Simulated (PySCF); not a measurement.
# C₅H₁₃PS: a tour of settings

Which settings matter for C₅H₁₃PS (`CSCPC(C)C`)?

The runs use PySCF 2.14.0, with density-fitted response routines of our own; the level of theory stands in each step. All values are computed, except where a source is named. Atoms count from 0, in the outputs and in this text.

## 1. The molecule as given

20 atoms, charge 0, multiplicity 1; geometry from: GFN2-xTB.

Bonds of the start (Å): C0–S1 1.81, S1–C2 1.83, C2–P3 1.86, P3–C4 1.88, C4–C5 1.53, C4–C6 1.53, C0–H7 1.09, C0–H8 1.09, C0–H9 1.09, C2–H10 1.09, C2–H11 1.09, P3–H12 1.40, C4–H13 1.10, C5–H14 1.09, C5–H15 1.09, C5–H16 1.09, C6–H17 1.09, C6–H18 1.09, C6–H19 1.09.

## 2. Shielding tensors: PBE0/pcSseg-1

What the job is given:

```
{"job": {"kind": "nmr", "xc": "PBE0", "basis": "pcSseg-1"}, "charge": 0, "multiplicity": 1}
C      3.521131    -0.209695    -0.880306
S      1.761408    -0.630761    -0.990410
C      1.278716    -0.167713     0.711710
P     -0.444910    -0.649208     1.210354
C     -1.417234    -0.008691    -0.261688
C     -1.524667     1.511380    -0.198164
C     -2.799010    -0.655509    -0.252303
H      3.628857     0.846180    -0.645974
H      3.953423    -0.421084    -1.852764
H      3.997317    -0.822386    -0.119300
H      1.400662     0.912665     0.826917
H      1.965976    -0.670502     1.397169
H     -0.344025    -1.954396     0.710640
H     -0.883474    -0.300029    -1.174153
H     -2.000108     1.820909     0.731695
H     -2.121304     1.880998    -1.030246
H     -0.541849     1.975491    -0.255526
H     -3.388244    -0.298007    -1.094897
H     -2.720316    -1.739215    -0.322725
H     -3.327495    -0.409752     0.667542
```

Level: GIAO PBE0/pcSseg-1 NMR shielding, non-relativistic, gas phase.

Launch:

```sh
OMP_NUM_THREADS=1 python probes_run.py task.json out
```

The driver reads the jobs from task.json and runs them one after another.

What it wrote:

```text
coarse grid: 16744 points
cycle   1  E = -937.2356463991  dE =  4.206e-01  |g| = 3.854e-01  |ddm| = 3.873e+00
cycle   2  E = -937.2310814137  dE =  4.565e-03  |g| = 4.167e-01  |ddm| = 7.785e-01
cycle   3  E = -937.2765394286  dE = -4.546e-02  |g| = 5.114e-02  |ddm| = 4.131e-01
cycle   4  E = -937.2771158290  dE = -5.764e-04  |g| = 2.327e-02  |ddm| = 8.404e-02
cycle   5  E = -937.2772440128  dE = -1.282e-04  |g| = 4.539e-03  |ddm| = 2.395e-02
cycle   6  E = -937.2772487338  dE = -4.721e-06  |g| = 1.721e-03  |ddm| = 6.974e-03
final grid: 149552 points
cycle   7  E = -937.3221916132  dE = -3.309e-05  |g| = 1.184e-02  |ddm| = 3.533e-02
cycle   8  E = -937.3221693669  dE =  2.225e-05  |g| = 1.508e-02  |ddm| = 2.260e-02
cycle   9  E = -937.3222263812  dE = -5.701e-05  |g| = 8.594e-04  |ddm| = 1.369e-02
cycle  10  E = -937.3222265729  dE = -1.917e-07  |g| = 2.179e-04  |ddm| = 1.123e-03
cycle  11  E = -937.3222265837  dE = -1.082e-08  |g| = 7.581e-05  |ddm| = 2.645e-04
cycle  12  E = -937.3222265852  dE = -1.469e-09  |g| = 2.143e-05  |ddm| = 9.558e-05
cycle  13  E = -937.3222265853  dE = -1.091e-10  |g| = 4.211e-06  |ddm| = 2.228e-05
converged SCF energy = -937.3222265853

GIAO shielding tensors (ppm)
atom      isotropic    diamagn.    paramagn.     s11        s22        s33       span
  0 C      162.714     251.401     -88.687    145.612    156.738    185.791     40.180
  1 S      543.807    1059.265    -515.457    366.935    479.788    784.700    417.765
  2 C      153.129     256.941    -103.812    124.999    155.644    178.743     53.744
  3 P      388.067     967.648    -579.581    340.710    407.192    416.299     75.589
  4 C      162.539     251.573     -89.034    153.783    163.359    170.475     16.692
  5 C      166.102     248.729     -82.627    152.036    159.146    187.123     35.087
  6 C      163.608     246.317     -82.708    146.162    155.751    188.912     42.750
  7 H       29.597      30.272      -0.675     24.143     27.781     36.867     12.723
  8 H       29.667      28.987       0.680     24.394     26.282     38.325     13.931
  9 H       29.493      29.565      -0.072     24.278     27.518     36.684     12.406
 10 H       28.984      34.099      -5.115     24.764     28.277     33.911      9.147
 11 H       29.488      33.079      -3.591     23.199     29.288     35.977     12.778
 12 H       28.256      32.042      -3.786     23.910     27.968     32.890      8.980
 13 H       29.019      34.195      -5.176     23.334     29.329     34.395     11.061
 14 H       31.008      31.011      -0.003     27.595     28.450     36.980      9.385
 15 H       30.525      30.548      -0.023     26.285     27.432     37.856     11.571
 16 H       30.386      32.290      -1.904     24.449     30.708     36.001     11.552
 17 H       30.400      28.924       1.476     25.878     27.500     37.823     11.945
 18 H       30.630      29.764       0.865     25.377     28.902     37.610     12.232
 19 H       30.774      29.542       1.232     27.039     28.622     36.661      9.622
```

Run time: 34 s. Hardware: 1 thread of Arm Neoverse V1, shared host; peak memory 0.88 GiB.

Shifts follow as δ = σ(reference) − σ, with reference shieldings (ppm) from runs at the same level and on the same kind of geometry: 1H TMS 31.72, 13C TMS 186.9, 31P H3PO4 318.4, 33S CS2 504. The references are single molecules in the gas phase, so shifts against H2O, NH3, PH3, H3PO4 or CFCl3 are not on the usual liquid scales and can be off by tens of ppm. Atoms listed in one row are averaged.

```
                       atoms                               environment  σ (ppm)  δ (ppm)  δ scaled to CDCl3
                          C2                 sp3 CH2 bonded to P and S    153.1     33.8               26.7
                          C4                        sp3 CH bonded to P    162.5     24.4               21.9
                          C0                 methyl carbon bonded to S    162.7     24.2               17.3
                      C5, C6                             methyl carbon    164.9     22.1               19.6
                         H12    hydrogen on a phosphorus bonded to 2 C    28.26     3.46                  –
                         H13         hydrogen on an sp3 CH bonded to P    29.02     2.70               2.65
                    H10, H11  hydrogen on an sp3 CH2 bonded to P and S    29.24     2.48               2.44
                  H7, H8, H9   hydrogen on a methyl carbon bonded to S    29.59     2.13               2.11
H14, H15, H16, H17, H18, H19               hydrogen on a methyl carbon    30.62     1.10               1.14
                          S1                            sulfide sulfur      544      -40                  –
                          P3               phosphorus bonded to 2 C, H    388.1    -69.7                  –
```

The scaled column applies a straight-line fit of computed shieldings to shifts measured in CDCl3, with any fitted terms for Cl, Br or S neighbours (root-mean-square error 0.16 ppm for H, 1.9 ppm for C).

The run also stored atomic charges by several schemes (e):

```
 atoms  Mulliken    IAO  Hirshfeld  ESP fit
    C0     -0.37  -0.50      -0.12    -0.51
    S1     -0.07   0.07      -0.01    -0.15
    C2     -0.56  -0.53      -0.12    -0.38
    P3      0.29   0.33       0.11    -0.35
    C4     -0.58  -0.26      -0.06     0.51
C5, C6     -0.22  -0.42      -0.12    -0.52
```

Mayer bond orders: C0–S1 0.99, S1–C2 0.96, C2–P3 0.96, P3–C4 0.96, C4–C5 1.01, C4–C6 1.03.

## 3. Ultraviolet spectrum: PBE0/def2-SVPD

Same as in step 2 but for these lines:

```diff
@@ -1,2 +1,2 @@
-{"job": {"kind": "nmr", "xc": "PBE0", "basis": "pcSseg-1"}, "charge": 0, "multiplicity": 1}
+{"job": {"kind": "uv", "xc": "PBE0", "basis": "def2-SVPD", "nstates": 6, "ntriplets": 2}, "charge": 0, "multiplicity": 1}
 C      3.521131    -0.209695    -0.880306
```

Method: TDDFT PBE0/def2-SVPD, vertical, gas phase, core orbitals frozen in the response.

What it wrote:

```text
coarse grid: 16744 points
cycle   1  E = -936.8875592289  dE =  3.631e-01  |g| = 3.629e-01  |ddm| = 5.932e+00
cycle   2  E = -936.8825976460  dE =  4.962e-03  |g| = 4.005e-01  |ddm| = 1.245e+00
cycle   3  E = -936.9260074904  dE = -4.341e-02  |g| = 4.934e-02  |ddm| = 6.140e-01
cycle   4  E = -936.9265514194  dE = -5.439e-04  |g| = 2.353e-02  |ddm| = 1.164e-01
cycle   5  E = -936.9266921223  dE = -1.407e-04  |g| = 4.530e-03  |ddm| = 3.902e-02
cycle   6  E = -936.9266974148  dE = -5.292e-06  |g| = 1.343e-03  |ddm| = 1.171e-02
final grid: 149552 points
cycle   7  E = -937.0286917944  dE = -4.245e-05  |g| = 1.146e-02  |ddm| = 1.452e-01
cycle   8  E = -937.0286700335  dE =  2.176e-05  |g| = 1.452e-02  |ddm| = 3.672e-02
cycle   9  E = -937.0287257520  dE = -5.572e-05  |g| = 9.159e-04  |ddm| = 2.064e-02
cycle  10  E = -937.0287259898  dE = -2.379e-07  |g| = 2.345e-04  |ddm| = 2.072e-03
cycle  11  E = -937.0287260031  dE = -1.323e-08  |g| = 8.455e-05  |ddm| = 5.313e-04
cycle  12  E = -937.0287260050  dE = -1.909e-09  |g| = 2.439e-05  |ddm| = 1.851e-04
cycle  13  E = -937.0287260051  dE = -1.553e-10  |g| = 5.048e-06  |ddm| = 5.375e-05
converged SCF energy = -937.0287260051

Static polarisability (au): isotropic 110.844, principal 94.852 100.545 137.136

Singlet excitations
state   eV       nm        f      main configurations
  1   5.3004    233.9   0.00063   H->L 0.66, H->L+1 0.19
  2   5.6861    218.0   0.00439   H->L+1 0.41, H->L+2 0.29, H->L 0.28
  3   5.8235    212.9   0.01770   H->L+2 0.57, H->L+1 0.36
  4   6.2711    197.7   0.02960   H-1->L 0.86
  5   6.4597    191.9   0.06228   H-1->L+1 0.59, H-1->L+2 0.26, H->L+3 0.09
  6   6.4778    191.4   0.01883   H->L+3 0.66, H-1->L+1 0.10

Triplet excitations (Tamm-Dancoff, eV): 4.8190 5.2349
```

Run time: 53 s. Hardware: 1 thread of Arm Neoverse V1, shared host; peak memory 1 GiB.

Frontier orbitals and where they lie:

```
orbital     eV                      atoms
 HOMO−3  -9.01  S1 35 %, P3 10 %, C2 10 %
 HOMO−2  -8.59  P3 20 %, C4 15 %, S1 14 %
 HOMO−1  -7.00  P3 52 %, S1 11 %, C4 11 %
   HOMO  -6.36    S1 64 %, C0 9 %, C2 9 %
   LUMO   0.41  S1 32 %, P3 20 %, C2 12 %
 LUMO+1   0.48   S1 34 %, C0 10 %, P3 9 %
 LUMO+2   0.52   S1 25 %, P3 11 %, C5 8 %
```

With each of the 6 states as a Gaussian band of 0.4 eV half-width at 1/e, the curve within the window shown has maxima at 194 nm (ε 4,400) L/(mol cm). Beyond the last state computed it falls off for lack of states. The curve at chosen wavelengths:

(nm, ε (L/mol/cm)): (183, 2018), (186, 2984), (189, 3819), (193, 4365), (196, 4260), (199, 3818), (202, 3214), (205, 2609), (209, 1946), (212, 1577), (215, 1288), (218, 1050), (221, 842), (225, 602), (228, 450), (231, 326), (234, 229), (237, 157), (241, 92), (244, 61), (247, 40), (250, 26), (253, 17), (257, 9), (260, 6), (263, 4)

Ground-state properties from the same run:

```
           property  computed
  dipole moment (D)      1.30
polarisability (Å³)     16.43
 HOMO–LUMO gap (eV)      6.77
      −ε(HOMO) (eV)      6.36
```

## 4. Ultraviolet spectrum: PBE0/ANO-RCC-VDZP in methanol

Same as in step 3 but for these lines:

```diff
@@ -1,2 +1,2 @@
-{"job": {"kind": "uv", "xc": "PBE0", "basis": "def2-SVPD", "nstates": 6, "ntriplets": 2}, "charge": 0, "multiplicity": 1}
+{"job": {"kind": "uv", "xc": "PBE0", "basis": "ANO-RCC-VDZP", "solvent": "methanol", "nstates": 12, "ntriplets": 2, "tda": true}, "charge": 0, "multiplicity": 1}
 C      3.521131    -0.209695    -0.880306
```

With the program's defaults for keys left out, this is: TDA PBE0/ANO-RCC-VDZP, vertical, IEF-PCM methanol (non-equilibrium linear response), core orbitals frozen in the response.

What it wrote:

```text
coarse grid: 16744 points
cycle   1  E = -936.9717584092  dE =  4.298e-01  |g| = 3.864e-01  |ddm| = 5.873e+00
cycle   2  E = -936.9678468762  dE =  3.912e-03  |g| = 4.154e-01  |ddm| = 8.722e-01
cycle   3  E = -937.0139703854  dE = -4.612e-02  |g| = 4.047e-02  |ddm| = 4.805e-01
cycle   4  E = -937.0143359121  dE = -3.655e-04  |g| = 1.935e-02  |ddm| = 6.942e-02
cycle   5  E = -937.0144288951  dE = -9.298e-05  |g| = 4.312e-03  |ddm| = 2.252e-02
cycle   6  E = -937.0144336350  dE = -4.740e-06  |g| = 8.744e-04  |ddm| = 5.245e-03
final grid: 149552 points
cycle   7  E = -937.0119392268  dE = -4.139e-05  |g| = 1.081e-02  |ddm| = 5.489e-02
cycle   8  E = -937.0119241368  dE =  1.509e-05  |g| = 1.322e-02  |ddm| = 2.336e-02
cycle   9  E = -937.0119700267  dE = -4.589e-05  |g| = 6.387e-04  |ddm| = 1.338e-02
cycle  10  E = -937.0119701323  dE = -1.056e-07  |g| = 1.964e-04  |ddm| = 8.370e-04
cycle  11  E = -937.0119701416  dE = -9.267e-09  |g| = 5.487e-05  |ddm| = 2.278e-04
cycle  12  E = -937.0119701423  dE = -7.749e-10  |g| = 1.926e-05  |ddm| = 7.630e-05
converged SCF energy = -937.0119701423

Static polarisability (au): isotropic 139.385, principal 122.022 131.020 165.113

Singlet excitations
state   eV       nm        f      main configurations
  1   5.3732    230.7   0.00012   H->L+2 0.62, H->L 0.30
  2   5.7231    216.6   0.00220   H->L 0.55, H->L+2 0.23, H->L+1 0.20
  3   5.9036    210.0   0.02682   H->L+1 0.76, H->L 0.11, H->L+2 0.08
  4   6.3446    195.4   0.03777   H-1->L 0.81, H-1->L+2 0.08
  5   6.5347    189.7   0.10461   H-1->L+1 0.87
  6   6.6663    186.0   0.01254   H->L+3 0.44, H-1->L+2 0.19, H->L+5 0.15
  7   6.7410    183.9   0.01761   H-1->L+2 0.61, H->L+4 0.15, H->L+5 0.10
  8   6.7951    182.5   0.03508   H->L+4 0.55, H->L+3 0.32
  9   6.9351    178.8   0.00848   H->L+6 0.48, H->L+5 0.17, H->L+4 0.12
 10   7.1005    174.6   0.06450   H->L+5 0.47, H->L+6 0.36
 11   7.3594    168.5   0.11053   H-1->L+4 0.50, H-1->L+3 0.30
 12   7.3972    167.6   0.01019   H->L+7 0.69, H-1->L+3 0.14

Triplet excitations (Tamm-Dancoff, eV): 4.8404 5.2623
```

Run time: 39 s. Hardware: 1 thread of Arm Neoverse V1, shared host; peak memory 0.99 GiB.

Key values: HOMO -6.35 eV, LUMO 0.41 eV; lowest singlet 5.37 eV.

[end of part 1 of 2]
